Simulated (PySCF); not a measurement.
# C₅H₇FO₂S: a tour of settings

Aim: see how C₅H₇FO₂S (`O=S1(=O)CC=C(CF)C1`) answers to the choice of functional, basis, grid and SCF options, and what happens with inputs that are wrong on purpose.

Computed with PySCF 2.14.0, with density-fitted response routines of our own, on a single molecule in the gas phase. Atoms are numbered from 0 throughout.

## Step 1: Starting geometry

16 atoms, charge 0, multiplicity 1; geometry from: GFN2-xTB.

Bonds of the start (Å): O0–S1 1.44, S1–O2 1.43, S1–C3 1.83, C3–C4 1.48, C4–C5 1.33, C5–C6 1.50, C6–F7 1.37, C5–C8 1.49, C8–S1 1.84, C3–H9 1.09, C3–H10 1.09, C4–H11 1.08, C6–H12 1.10, C6–H13 1.10, C8–H14 1.09, C8–H15 1.09.

## Step 2: Nuclear shieldings: PBE0/pcSseg-1

The job: settings as JSON, then the geometry in Å.

```
{"job": {"kind": "nmr", "xc": "PBE0", "basis": "pcSseg-1"}, "charge": 0, "multiplicity": 1}
O     -2.614887    -1.592373     0.133417
S     -1.595747    -0.718347     0.640555
O     -1.554270    -0.491975     2.054601
C     -1.567523     0.879573    -0.259043
C     -0.112444     1.133860    -0.334642
C      0.703321     0.094149    -0.177437
C      2.199918     0.187074    -0.154590
F      2.628228     1.465669    -0.387404
C      0.070370    -1.230395     0.050608
H     -2.112619     1.646171     0.282583
H     -2.033387     0.688695    -1.222545
H      0.258203     2.138037    -0.464470
H      2.647160    -0.444327    -0.932594
H      2.593372    -0.109502     0.825829
H     -0.096263    -1.800277    -0.859951
H      0.578969    -1.837086     0.793671
```

Method: GIAO PBE0/pcSseg-1 NMR shielding, non-relativistic, gas phase.

Run with:

```
$ OMP_NUM_THREADS=1 python probes_run.py task.json out
```

One launch serves the whole session: the jobs run in the order shown.

The log of the run:

```text
coarse grid: 14656 points
cycle   1  E = -842.1088991865  dE =  2.146e+00  |g| = 1.197e+00  |ddm| = 3.955e+00
cycle   2  E = -841.4589315993  dE =  6.500e-01  |g| = 2.235e+00  |ddm| = 3.080e+00
cycle   3  E = -842.3585509104  dE = -8.996e-01  |g| = 2.046e-01  |ddm| = 2.233e+00
cycle   4  E = -842.3670289189  dE = -8.478e-03  |g| = 8.314e-02  |ddm| = 2.665e-01
cycle   5  E = -842.3684557504  dE = -1.427e-03  |g| = 1.556e-02  |ddm| = 7.149e-02
cycle   6  E = -842.3684968917  dE = -4.114e-05  |g| = 5.525e-03  |ddm| = 1.720e-02
cycle   7  E = -842.3685019027  dE = -5.011e-06  |g| = 1.809e-03  |ddm| = 5.835e-03
final grid: 139416 points
cycle   8  E = -842.4521687580  dE = -3.012e-05  |g| = 1.296e-02  |ddm| = 3.509e-02
cycle   9  E = -842.4521143996  dE =  5.436e-05  |g| = 2.077e-02  |ddm| = 3.112e-02
cycle  10  E = -842.4522039136  dE = -8.951e-05  |g| = 2.529e-03  |ddm| = 2.012e-02
cycle  11  E = -842.4522051503  dE = -1.237e-06  |g| = 2.567e-04  |ddm| = 2.320e-03
cycle  12  E = -842.4522051607  dE = -1.034e-08  |g| = 1.441e-04  |ddm| = 3.945e-04
cycle  13  E = -842.4522051641  dE = -3.452e-09  |g| = 4.594e-05  |ddm| = 1.572e-04
cycle  14  E = -842.4522051645  dE = -3.515e-10  |g| = 2.020e-05  |ddm| = 5.094e-05
converged SCF energy = -842.4522051645

GIAO shielding tensors (ppm)
atom      isotropic    diamagn.    paramagn.     s11        s22        s33       span
  0 O       83.166     395.688    -312.523     34.257     77.445    137.796    103.539
  1 S      152.043    1049.797    -897.753     56.096    141.291    258.743    202.647
  2 O      116.684     399.266    -282.582     79.163    128.265    142.625     63.463
  3 C      124.645     257.076    -132.431    101.824    107.733    164.377     62.553
  4 C       61.946     253.729    -191.784    -42.175     67.060    160.952    203.127
  5 C       43.594     266.657    -223.063    -64.672     60.310    135.145    199.816
  6 C      101.011     237.826    -136.815     72.209     79.956    150.866     78.657
  7 F      432.226     471.126     -38.900    404.480    431.050    461.148     56.667
  8 C      127.480     254.573    -127.093    102.654    113.324    166.463     63.809
  9 H       27.980      29.632      -1.652     25.229     26.768     31.941      6.712
 10 H       28.014      30.810      -2.796     24.997     26.517     32.528      7.531
 11 H       25.322      32.746      -7.424     22.667     25.167     28.133      5.466
 12 H       26.377      27.267      -0.890     21.767     27.542     29.823      8.056
 13 H       26.439      27.654      -1.215     22.208     27.345     29.764      7.556
 14 H       28.381      31.479      -3.098     25.078     27.189     32.878      7.800
 15 H       28.636      31.411      -2.776     26.075     28.252     31.580      5.505
```

Run time: 62 s. Hardware: 1 thread of Arm Neoverse N1, shared host; peak memory 0.86 GiB.

The references, computed at this level on geometries of the same kind, shield at (ppm): ¹H TMS 31.72, ¹³C TMS 186.9, ¹⁹F CFCl3 170.9, ¹⁷O H2O 336.1, ³³S CS2 504. Their shielding less the atom's gives the shift. The references are single molecules in the gas phase, so shifts against H2O, NH3, PH3, H3PO4 or CFCl3 are not on the usual liquid scales and can be off by tens of ppm. Atoms listed in one row are averaged.

```
   atoms                                 environment  σ (ppm)  δ (ppm)  δ scaled to CDCl3
      C5             fully substituted alkene carbon     43.6    143.3              138.0
      C4                                   alkene CH     61.9    125.0              120.1
      C6                 allylic sp3 CH2 bonded to F    101.0     85.9               81.9
      C3                 allylic sp3 CH2 bonded to S    124.6     62.3               54.5
      C8                 allylic sp3 CH2 bonded to S    127.5     59.4               51.7
     H11                    hydrogen on an alkene CH    25.32     6.39               6.13
H12, H13  hydrogen on an allylic sp3 CH2 bonded to F    26.41     5.31               5.11
 H9, H10  hydrogen on an allylic sp3 CH2 bonded to S    28.00     3.72               3.61
H14, H15  hydrogen on an allylic sp3 CH2 bonded to S    28.51     3.21               3.13
  O0, O2                                  S=O oxygen     99.9    236.2                  –
      S1                              sulfone sulfur      152      352                  –
      F7                   fluorine on an sp3 carbon    432.2   -261.3                  –
```

The scaled column applies a straight-line fit of computed shieldings to shifts measured in CDCl3, with any fitted terms for Cl, Br or S neighbours, and one for carbons that bear F (root-mean-square error 0.16 ppm for H, 1.9 ppm for C).

Charges from the same density, by scheme (e):

```
 atoms  Mulliken    IAO  Hirshfeld  ESP fit
O0, O2     -0.52  -0.88      -0.32    -0.53
    S1      0.95   1.98       0.52     1.04
    C3     -0.24  -0.47      -0.08    -0.36
    C4     -0.04  -0.17      -0.06    -0.15
    C5     -0.49  -0.02      -0.01     0.07
    C6      0.33   0.04       0.03    -0.11
    F7     -0.33  -0.32      -0.10    -0.20
    C8     -0.21  -0.48      -0.08    -0.39
```

Mayer bond orders: O0–S1 1.75, S1–O2 1.75, S1–C3 0.85, C3–C4 1.02, C4–C5 1.83, C5–C6 1.02, C6–F7 0.91, C5–C8 1.01, C8–S1 0.83.

Ring of atoms S1, C3, C4, C5, C8: NICS(0) -3.5, NICS(1) -3.1, NICS(1)zz -2.8 ppm (means of both faces; NICS(1) differs between them: -4.6 and -1.5).

## Step 3: TDDFT and polarisability: PBE0/def2-SVPD

Settings changed since step 2:

```diff
@@ -1,2 +1,2 @@
-{"job": {"kind": "nmr", "xc": "PBE0", "basis": "pcSseg-1"}, "charge": 0, "multiplicity": 1}
+{"job": {"kind": "uv", "xc": "PBE0", "basis": "def2-SVPD", "nstates": 6, "ntriplets": 2}, "charge": 0, "multiplicity": 1}
 O     -2.614887    -1.592373     0.133417
```

Level: TDDFT PBE0/def2-SVPD, vertical, gas phase, core orbitals frozen in the response.

The log of the run:

```text
coarse grid: 14656 points
cycle   1  E = -841.7459432258  dE =  2.062e+00  |g| = 1.125e+00  |ddm| = 6.903e+00
cycle   2  E = -841.0895248603  dE =  6.564e-01  |g| = 2.172e+00  |ddm| = 4.984e+00
cycle   3  E = -841.9825149340  dE = -8.930e-01  |g| = 1.905e-01  |ddm| = 3.730e+00
cycle   4  E = -841.9900136468  dE = -7.499e-03  |g| = 8.101e-02  |ddm| = 5.628e-01
cycle   5  E = -841.9914735426  dE = -1.460e-03  |g| = 1.448e-02  |ddm| = 1.741e-01
cycle   6  E = -841.9915088243  dE = -3.528e-05  |g| = 5.660e-03  |ddm| = 3.166e-02
cycle   7  E = -841.9915147456  dE = -5.921e-06  |g| = 1.616e-03  |ddm| = 1.234e-02
final grid: 139416 points
cycle   8  E = -842.1012699611  dE = -3.187e-05  |g| = 1.197e-02  |ddm| = 1.594e-01
cycle   9  E = -842.1012193381  dE =  5.062e-05  |g| = 1.940e-02  |ddm| = 5.877e-02
cycle  10  E = -842.1013020836  dE = -8.275e-05  |g| = 2.409e-03  |ddm| = 3.515e-02
cycle  11  E = -842.1013032742  dE = -1.191e-06  |g| = 2.724e-04  |ddm| = 4.826e-03
cycle  12  E = -842.1013032866  dE = -1.239e-08  |g| = 1.533e-04  |ddm| = 8.583e-04
cycle  13  E = -842.1013032906  dE = -3.988e-09  |g| = 5.327e-05  |ddm| = 2.548e-04
cycle  14  E = -842.1013032911  dE = -4.954e-10  |g| = 2.040e-05  |ddm| = 1.094e-04
converged SCF energy = -842.1013032911

Static polarisability (au): isotropic 81.890, principal 67.348 83.333 94.991

Singlet excitations
state   eV       nm        f      main configurations
  1   6.5433    189.5   0.03821   H-1->L 0.97
  2   6.7919    182.5   0.15505   H->L 0.90
  3   7.0236    176.5   0.00007   H-2->L 0.98
  4   7.1124    174.3   0.00175   H->L+1 0.97
  5   7.4987    165.3   0.00644   H->L+2 0.55, H->L+3 0.35
  6   7.6668    161.7   0.00109   H-3->L 0.76, H->L+3 0.11

Triplet excitations (Tamm-Dancoff, eV): 4.2568 6.2550
```

It took 1.8 min on 1 thread of Arm Neoverse N1, shared host; peak memory 1 GiB.

The orbitals next to the gap, with their largest atomic shares:

```
orbital     eV                      atoms
 HOMO−3  -9.48  O2 45 %, O0 37 %, S1 10 %
 HOMO−2  -8.91   O0 46 %, O2 42 %, S1 6 %
 HOMO−1  -8.53  O0 26 %, O2 22 %, C8 14 %
   HOMO  -8.08   C4 32 %, C5 31 %, C3 7 %
   LUMO  -0.71   C4 29 %, C5 28 %, C3 7 %
 LUMO+1   0.21  S1 15 %, C6 14 %, H14 9 %
 LUMO+2   0.66    S1 33 %, C3 9 %, C8 8 %
```

With each of the 6 states as a Gaussian band of 0.4 eV half-width at 1/e, the curve within the window shown has maxima at 184 nm (ε 7,400) L/(mol cm). Beyond the last state computed it falls off for lack of states. The curve at chosen wavelengths:

(nm, ε (L/mol/cm)): (156, 93), (158, 154), (160, 229), (162, 322), (164, 446), (166, 643), (168, 972), (171, 1861), (173, 2764), (175, 3868), (177, 5051), (179, 6140), (181, 6962), (183, 7389), (185, 7372), (187, 6945), (189, 6206), (191, 5281), (193, 4296), (196, 2921), (198, 2155), (200, 1537), (202, 1061), (204, 711), (206, 464), (208, 294)

Ground-state properties from the same run:

```
           property  computed
  dipole moment (D)      3.83
polarisability (Å³)     12.13
 HOMO–LUMO gap (eV)      7.37
      −ε(HOMO) (eV)      8.08
```

## Step 4: Spin-spin couplings: BP86/6-31G

Settings changed since step 3:

```diff
@@ -1,2 +1,2 @@
-{"job": {"kind": "uv", "xc": "PBE0", "basis": "def2-SVPD", "nstates": 6, "ntriplets": 2}, "charge": 0, "multiplicity": 1}
+{"job": {"kind": "j", "xc": "BP86", "basis": "6-31G"}, "charge": 0, "multiplicity": 1}
 O     -2.614887    -1.592373     0.133417
```

Level: BP86/6-31G indirect spin-spin coupling, non-relativistic, gas phase.

The log of the run:

```text
coarse grid: 14656 points
cycle   1  E = -842.4987231937  dE =  2.332e+00  |g| = 1.400e+00  |ddm| = 4.433e+00
cycle   2  E = -840.1329906608  dE =  2.366e+00  |g| = 3.447e+00  |ddm| = 8.218e+00
cycle   3  E = -842.8120889583  dE = -2.679e+00  |g| = 6.247e-01  |ddm| = 7.026e+00
cycle   4  E = -842.9205599467  dE = -1.085e-01  |g| = 1.890e-01  |ddm| = 1.224e+00
cycle   5  E = -842.9284679439  dE = -7.908e-03  |g| = 6.081e-02  |ddm| = 2.182e-01
cycle   6  E = -842.9290487575  dE = -5.808e-04  |g| = 3.575e-02  |ddm| = 9.677e-02
cycle   7  E = -842.9293017786  dE = -2.530e-04  |g| = 1.401e-02  |ddm| = 5.271e-02
cycle   8  E = -842.9293395816  dE = -3.780e-05  |g| = 3.482e-03  |ddm| = 1.836e-02
cycle   9  E = -842.9293415084  dE = -1.927e-06  |g| = 1.808e-03  |ddm| = 5.158e-03
final grid: 139416 points
cycle  10  E = -842.8311979666  dE = -3.473e-06  |g| = 1.264e-02  |ddm| = 3.737e-02
cycle  11  E = -842.8310048981  dE =  1.931e-04  |g| = 3.116e-02  |ddm| = 5.963e-02
cycle  12  E = -842.8312329691  dE = -2.281e-04  |g| = 3.474e-03  |ddm| = 4.724e-02
cycle  13  E = -842.8312355123  dE = -2.543e-06  |g| = 1.025e-03  |ddm| = 4.804e-03
cycle  14  E = -842.8312357080  dE = -1.957e-07  |g| = 3.516e-04  |ddm| = 1.556e-03
cycle  15  E = -842.8312357349  dE = -2.694e-08  |g| = 1.084e-04  |ddm| = 5.746e-04
cycle  16  E = -842.8312357370  dE = -2.002e-09  |g| = 2.010e-05  |ddm| = 1.357e-04
cycle  17  E = -842.8312357370  dE = -6.003e-11  |g| = 1.347e-05  |ddm| = 3.899e-05
converged SCF energy = -842.8312357370

Indirect spin-spin couplings (Hz)
  i      j    bonds     total        FC       PSO       DSO        SD
  0 O    7 F    5      0.781     0.075     0.703     0.138    -0.135
  0 O    9 H    3      0.123    -0.068     0.014     0.177         -
  0 O   10 H    3      0.202     0.222     0.068    -0.089         -
  0 O   13 H    5      0.161     0.017    -0.007     0.152         -
  0 O   14 H    3      0.201     0.227     0.069    -0.095         -
  0 O   15 H    3      0.141    -0.048     0.025     0.165         -
  1 S    7 F    4      0.278     0.687    -0.311    -0.039    -0.059
  1 S    9 H    2     -1.557    -1.528    -0.066     0.036         -
  1 S   10 H    2      1.840     1.910    -0.129     0.060         -
  1 S   11 H    3      5.682     5.734     0.027    -0.079         -
  1 S   14 H    2      1.593     1.669    -0.139     0.063         -
  1 S   15 H    2     -1.470    -1.445    -0.067     0.042         -
  2 O    9 H    3      0.342     0.346     0.041    -0.045         -
  2 O   10 H    3      0.327    -0.116     0.105     0.338         -
  2 O   14 H    3      0.325    -0.122     0.117     0.331         -
  2 O   15 H    3      0.322     0.344     0.037    -0.059         -
  3 C    7 F    4      2.108     2.272    -0.028    -0.133    -0.003
  3 C    9 H    1    159.287   157.540     0.591     1.156         -
  3 C   10 H    1    161.427   159.591     0.639     1.197         -
  3 C   11 H    2      4.852     4.935     0.039    -0.122         -
  3 C   12 H    4     -1.319    -1.186     0.107    -0.240         -
  3 C   13 H    4     -1.428    -1.297     0.107    -0.238         -
  3 C   14 H    3     -2.460    -2.341    -0.071    -0.047         -
  3 C   15 H    3      1.224     1.552     0.095    -0.423         -
  4 C    7 F    3      7.201     8.990    -1.956     0.167    -0.001
  4 C    9 H    2     -6.008    -5.873    -0.141     0.006         -
  4 C   10 H    2     -7.691    -7.705     0.004     0.009         -
  4 C   11 H    1    167.354   165.969     0.191     1.194         -
  4 C   12 H    3      5.936     6.150     0.071    -0.285         -
  4 C   13 H    3      5.976     6.163     0.066    -0.252         -
  4 C   14 H    3      7.046     7.271    -0.085    -0.139         -
  4 C   15 H    3      7.247     7.535     0.083    -0.372         -
  5 C    7 F    2     18.470    20.977    -3.031     0.139     0.386
  5 C    9 H    3      7.940     8.206     0.060    -0.327         -
  5 C   10 H    3      7.952     8.180    -0.127    -0.101         -
  5 C   11 H    2     -3.541    -1.952    -1.408    -0.181         -
  5 C   12 H    2     -4.701    -4.739    -0.070     0.107         -
  5 C   13 H    2     -4.483    -4.543    -0.062     0.121         -
  5 C   14 H    2     -7.187    -7.256    -0.038     0.108         -
  5 C   15 H    2     -5.527    -5.461    -0.169     0.103         -
  6 C    7 F    1   -268.688  -309.331    22.627     0.994    17.022
  6 C    9 H    4     -0.995    -0.853     0.112    -0.254         -
  6 C   10 H    4     -2.209    -2.099     0.106    -0.216         -
  6 C   11 H    3      4.862     4.865    -0.024     0.021         -
  6 C   12 H    1    159.373   158.203     0.004     1.166         -
  6 C   13 H    1    160.227   159.076    -0.024     1.175         -
  6 C   14 H    3      1.027     0.970     0.074    -0.018         -
  6 C   15 H    3      3.474     3.182     0.050     0.242         -
  7 F    8 C    3     -1.660    -0.420    -1.497    -0.203     0.460
  7 F    9 H    5     -0.400    -0.042     0.212    -0.549    -0.022
  7 F   10 H    5     -0.756    -0.354     0.260    -0.634    -0.027
  7 F   11 H    4      2.118     2.123    -1.412     1.388     0.019
  7 F   12 H    2     52.829    47.596     9.448    -0.745    -3.470
  7 F   13 H    2     51.626    46.469     9.324    -0.730    -3.438
  7 F   14 H    4     -0.496     0.089     0.287    -0.883     0.011
  7 F   15 H    4     -0.911    -0.339     0.113    -0.824     0.139
  8 C    9 H    3      1.210     1.539     0.092    -0.421         -
  8 C   10 H    3     -2.555    -2.445    -0.065    -0.045         -
  8 C   11 H    3      4.913     5.182     0.149    -0.418         -
  8 C   12 H    3      0.739     0.538     0.055     0.147         -
  8 C   13 H    3      1.329     1.183     0.003     0.143         -
  8 C   14 H    1    162.766   160.869     0.655     1.241         -
  8 C   15 H    1    158.260   156.421     0.616     1.223         -
  9 H   10 H    2    -18.394   -17.745     1.109    -1.759         -
  9 H   11 H    3      5.334     5.228     0.065     0.040         -
  9 H   12 H    5      0.490     1.242     0.523    -1.275         -
  9 H   13 H    5      2.446     3.000     0.364    -0.918         -
  9 H   14 H    4      0.250     1.471     0.618    -1.839         -
  9 H   15 H    4     -1.285     0.001     0.585    -1.870         -
 10 H   11 H    3      1.852     2.475     0.487    -1.110         -
 10 H   12 H    5      5.044     5.414     0.277    -0.647         -
 10 H   13 H    5      4.072     4.804     0.523    -1.256         -
 10 H   14 H    4      4.080     3.779    -0.212     0.513         -
 10 H   15 H    4      0.381     1.590     0.619    -1.829         -
 11 H   12 H    4     -3.503    -2.691     0.444    -1.255         -
 11 H   13 H    4     -3.512    -2.804     0.383    -1.092         -
 11 H   14 H    4     -4.789    -3.813     0.605    -1.581         -
 11 H   15 H    4     -2.086    -1.025     0.680    -1.741         -
 12 H   13 H    2    -17.871   -17.052     0.969    -1.789         -
 12 H   14 H    4     -1.438    -1.894    -0.239     0.694         -
 12 H   15 H    4     -0.493    -0.782    -0.034     0.323         -
 13 H   14 H    4     -2.243    -1.810     0.450    -0.883         -
 14 H   15 H    2    -17.661   -17.136     1.073    -1.598         -
```

Wall time 38 s (1 thread of Arm Neoverse N1, shared host); peak memory 0.49 GiB.

The basis is not made for couplings: without tight functions at the nuclei these values are rough.


```
   pair  bonds  J (Hz)  Fermi contact (Hz)  dihedral (°)
  C6–F7      1  -268.7              -309.3             –
 C4–H11      1   167.4               166.0             –
 C8–H14      1   160.5               158.6             –
  C3–H9      1   160.4               158.6             –
 C6–H12      1   159.8               158.6             –
 F7–H12      2    52.2                47.0             –
  C5–F7      2    18.5                21.0             –
 H9–H10      2   -18.4               -17.7             –
H12–H13      2   -17.9               -17.1             –
H14–H15      2   -17.7               -17.1             –
  C4–H9      2    -6.8                -6.8             –
 C5–H14      2    -6.4                -6.4             –
 C3–H11      2     4.9                 4.9             –
 C5–H12      2    -4.6                -4.6             –
  C5–H9      3     7.9                 8.2             –
  C4–F7      3     7.2                 9.0            -3
 C4–H14      3     7.1                 7.4             –
 C4–H12      3     6.0                 6.2          -122
 S1–H11      3     5.7                 5.7          -157
 C8–H11      3     4.9                 5.2           177
 C6–H11      3     4.9                 4.9             0
 H9–H11      3     3.6                 3.9             –
 C6–H14      3     2.3                 2.1             –
H11–H12      4    -3.5                -2.7             –
H11–H14      4    -3.4                -2.4             –
 F7–H11      4     2.1                 2.1             –
  C3–F7      4     2.1                 2.3             –
  C6–H9      4    -1.6                -1.5             –
 H9–H15      4     1.4                 1.9             –
 C3–H12      4    -1.4                -1.2             –
H12–H15      4    -1.4                -1.3             –
```

The spin-dipole term was solved for some atoms only; pairs without it lack that part.

The response was solved for the nuclei of F, H alone, so couplings that need other nuclei can be missing.

Quadrupole couplings from the field gradients of the same density:

```
atom  isotope  eQq/h (MHz)     η
  O2      17O        -10.9  0.01
  O0      17O        -10.8  0.06
  S1      33S       -1.983  0.64
```

Joined with the shifts from before (PBE0/pcSseg-1, scaled to CDCl3), the couplings predict the line list below for 500 MHz.

¹H NMR δ 6.13 (sept of d, J = 3.5, 2.1 Hz, 1H), 5.11 (m, 2H), 3.61 (tdd, J = 3.7, 2.3, 1.4 Hz, 2H), 3.13 (dt, J = 3.4, 1.4 Hz, 2H). The letters are first-order; like nuclei with unlike couplings give more lines.

[end of part 1 of 2]
